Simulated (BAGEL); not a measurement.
# HF/3-21G (density fitting with qzvpp-jkfit) run of CH5BO2 (SMILES COBO)

What is the energy change on altering one bond length of CH5BO2 at HF/3-21G (density fitting with qzvpp-jkfit)? 

The calculation is run with BAGEL 1.2.2.

2 further runs of the same task are left out: 2 set aside as unsound or not needed.

**1. The molecule**

CH5BO2 has 9 atoms, charge 0, and is taken as a singlet. As SMILES, `COBO`. The shape is that of a PBE0-D4/def2-TZVP optimisation. This is one conformer, not always the lowest.

Bond lengths: C1–O2 1.410 Å, O2–B3 1.356 Å, B3–O4 1.356 Å, C1–H5 1.094 Å, C1–H6 1.092 Å, C1–H7 1.092 Å, B3–H8 1.199 Å, O4–H9 0.962 Å. Some angles: C1–O2–B3 121.7°, O2–B3–O4 119.6°, O2–C1–H5 111.5°, O2–C1–H6 109.2°, O2–C1–H7 109.3°, O2–B3–H8 121.8°, O4–B3–H8 118.6°, B3–O4–H9 112.1°, H5–C1–H6 109.1°, H5–C1–H7 109.0°.

**2. The energy at HF/3-21G (density fitting with qzvpp-jkfit)**

The input, input.json:

```json
{ "bagel": [

{
  "title": "molecule",
  "basis": "3-21g",
  "df_basis": "qzvpp-jkfit",
  "angstrom": true,
  "geometry": [
    { "atom": "C", "xyz": [       0.281800,       0.801900,      -1.057400 ] },
    { "atom": "O", "xyz": [      -0.113500,       0.454800,       0.251000 ] },
    { "atom": "B", "xyz": [      -0.134900,      -0.834100,       0.671600 ] },
    { "atom": "O", "xyz": [      -0.524600,      -1.118500,       1.938500 ] },
    { "atom": "H", "xyz": [       0.568100,      -0.079800,      -1.637600 ] },
    { "atom": "H", "xyz": [       1.131400,       1.486400,      -1.006200 ] },
    { "atom": "H", "xyz": [      -0.544800,       1.307500,      -1.561700 ] },
    { "atom": "H", "xyz": [       0.183900,      -1.738400,      -0.047600 ] },
    { "atom": "H", "xyz": [      -0.758900,      -0.326300,       2.432200 ] }
  ]
},

{
  "title": "hf"
},

{
  "title": "print",
  "file": "orbitals.molden",
  "orbitals": true
}

]}
```

Command:

```
$ BAGEL_NUM_THREADS=1 BAGEL input.json > input.out
```

The program printed:

```text
* using 1 threads per process

  ===============================================================
  ===============================================================

  *** Geometry ***

  { "atom" : "C", "xyz" : [      0.532525,      1.515371,     -1.998196 ] },
  { "atom" : "O", "xyz" : [     -0.214484,      0.859447,      0.474321 ] },
  { "atom" : "B", "xyz" : [     -0.254924,     -1.576221,      1.269140 ] },
  { "atom" : "O", "xyz" : [     -0.991350,     -2.113659,      3.663234 ] },
  { "atom" : "H", "xyz" : [      1.073553,     -0.150800,     -3.094616 ] },
  { "atom" : "H", "xyz" : [      2.138036,      2.808889,     -1.901442 ] },
  { "atom" : "H", "xyz" : [     -1.029523,      2.470817,     -2.951185 ] },
  { "atom" : "H", "xyz" : [      0.347521,     -3.285100,     -0.089951 ] },
  { "atom" : "H", "xyz" : [     -1.434113,     -0.616618,      4.596192 ] },

  Number of auxiliary basis functions:      394

  Since a DF basis is specified, we compute 2- and 3-index integrals:
    o Being stored without compression. Storage requirement is 0.007 GB

  Number of basis functions:       46
  Number of electrons      :       32

    * METHOD: MOLECULE                             0.11

  *** RHF ***

  === Nuclear Repulsion ===
   115.4389504612

      * DIIS with orbital gradients will be used.

  === RHF iteration (3-21g) ===
      0       -213.95620652          0.03019808           0.02
      1       -214.05918656          0.01663862           0.02
      2       -214.09317352          0.00173102           0.02
      3       -214.09389003          0.00022606           0.02
      4       -214.09390297          0.00007980           0.02
      5       -214.09390459          0.00002138           0.02
      6       -214.09390470          0.00000894           0.02
      7       -214.09390472          0.00000187           0.02
      8       -214.09390472          0.00000042           0.02
      9       -214.09390472          0.00000020           0.02
     10       -214.09390472          0.00000006           0.02
     11       -214.09390472          0.00000002           0.02
     12       -214.09390472          0.00000001           0.02
    * SCF iteration converged.

    * Permanent dipole moment:
           (   -0.120500,    -0.681506,     0.561983) a.u.

    * METHOD: HF                                   0.33

    * METHOD: PRINT                                0.01

  ===============================================================
```

It took 0.58 s on 1 thread of Arm Neoverse V1, shared host.

**3. The distorted shape**

The input, job.json:

```json
{ "bagel" : [

{
  "title" : "molecule",
  "basis" : "3-21g",
  "df_basis" : "qzvpp-jkfit",
  "angstrom" : true,
  "geometry" : [
    { "atom" : "C", "xyz" : [       0.405793,       0.726058,      -0.981753 ] },
    { "atom" : "O", "xyz" : [       0.010493,       0.378958,       0.326647 ] },
    { "atom" : "B", "xyz" : [      -0.010907,      -0.909942,       0.747247 ] },
    { "atom" : "O", "xyz" : [      -0.400607,      -1.194342,       2.014147 ] },
    { "atom" : "H", "xyz" : [       0.692093,      -0.155642,      -1.561953 ] },
    { "atom" : "H", "xyz" : [       1.255393,       1.410558,      -0.930553 ] },
    { "atom" : "H", "xyz" : [      -0.544800,       1.307500,      -1.561700 ] },
    { "atom" : "H", "xyz" : [       0.307893,      -1.814242,       0.028047 ] },
    { "atom" : "H", "xyz" : [      -0.634907,      -0.402142,       2.507847 ] }
  ]
},

{ "title" : "hf" },

{ "title" : "print", "file" : "orbitals.molden", "orbitals" : true }

]}
```

Command:

```
$ BAGEL_NUM_THREADS=1 BAGEL job.json > job.out
```

The program printed:

```text
* using 1 threads per process

  ===============================================================
  ===============================================================

  *** Geometry ***

  { "atom" : "C", "xyz" : [      0.766838,      1.372051,     -1.855244 ] },
  { "atom" : "O", "xyz" : [      0.019829,      0.716127,      0.617273 ] },
  { "atom" : "B", "xyz" : [     -0.020611,     -1.719541,      1.412092 ] },
  { "atom" : "O", "xyz" : [     -0.757038,     -2.256979,      3.806186 ] },
  { "atom" : "H", "xyz" : [      1.307866,     -0.294121,     -2.951663 ] },
  { "atom" : "H", "xyz" : [      2.372349,      2.665568,     -1.758490 ] },
  { "atom" : "H", "xyz" : [     -1.029523,      2.470817,     -2.951185 ] },
  { "atom" : "H", "xyz" : [      0.581833,     -3.428421,      0.053001 ] },
  { "atom" : "H", "xyz" : [     -1.199800,     -0.759938,      4.739144 ] },

  Number of auxiliary basis functions:      394

  Since a DF basis is specified, we compute 2- and 3-index integrals:
    o Being stored without compression. Storage requirement is 0.007 GB

  Number of basis functions:       46
  Number of electrons      :       32

    * METHOD: MOLECULE                             0.11

  *** RHF ***

  === Nuclear Repulsion ===
   114.8319056044

      * DIIS with orbital gradients will be used.

  === RHF iteration (3-21g) ===
      0       -213.94085707          0.03023945           0.02
      1       -214.04387575          0.01679248           0.02
      2       -214.07849241          0.00174959           0.02
      3       -214.07923447          0.00022702           0.02
      4       -214.07924764          0.00008892           0.02
      5       -214.07924942          0.00002020           0.02
      6       -214.07924952          0.00000819           0.02
      7       -214.07924954          0.00000179           0.02
      8       -214.07924954          0.00000037           0.02
      9       -214.07924954          0.00000018           0.02
     10       -214.07924954          0.00000006           0.02
     11       -214.07924954          0.00000002           0.02
     12       -214.07924954          0.00000001           0.02
    * SCF iteration converged.

    * Permanent dipole moment:
           (   -0.163891,    -0.641916,     0.519650) a.u.

    * METHOD: HF                                   0.34

    * METHOD: PRINT                                0.01

  ===============================================================
```

Wall time 0.58 s (1 thread of Arm Neoverse V1, shared host).

**4. Summary of results**

At HF/3-21G (density fitting with qzvpp-jkfit):

| quantity | value |
| --- | --- |
| first shape: total energy | -214.09390 Eh |
| first shape: dipole moment | 2.27 D |
| first shape: HOMO energy | -12.29 eV |
| first shape: LUMO energy | 5.67 eV |
| first shape: HOMO–LUMO gap | 17.96 eV |
| distorted shape: total energy | -214.07925 Eh |
| distorted shape: dipole moment | 2.14 D |
| distorted shape: HOMO energy | -12.09 eV |
| distorted shape: LUMO energy | 5.61 eV |
| distorted shape: HOMO–LUMO gap | 17.70 eV |
| energy change with the C1–H7 bond stretched from 1.092 to 1.256 Å | 0.399 eV |

With the C1–H7 bond stretched from 1.092 to 1.256 Å the energy rises by 0.40 eV (9.2 kcal/mol). The first shape isn't relaxed at this level, so the change isn't measured from a minimum.
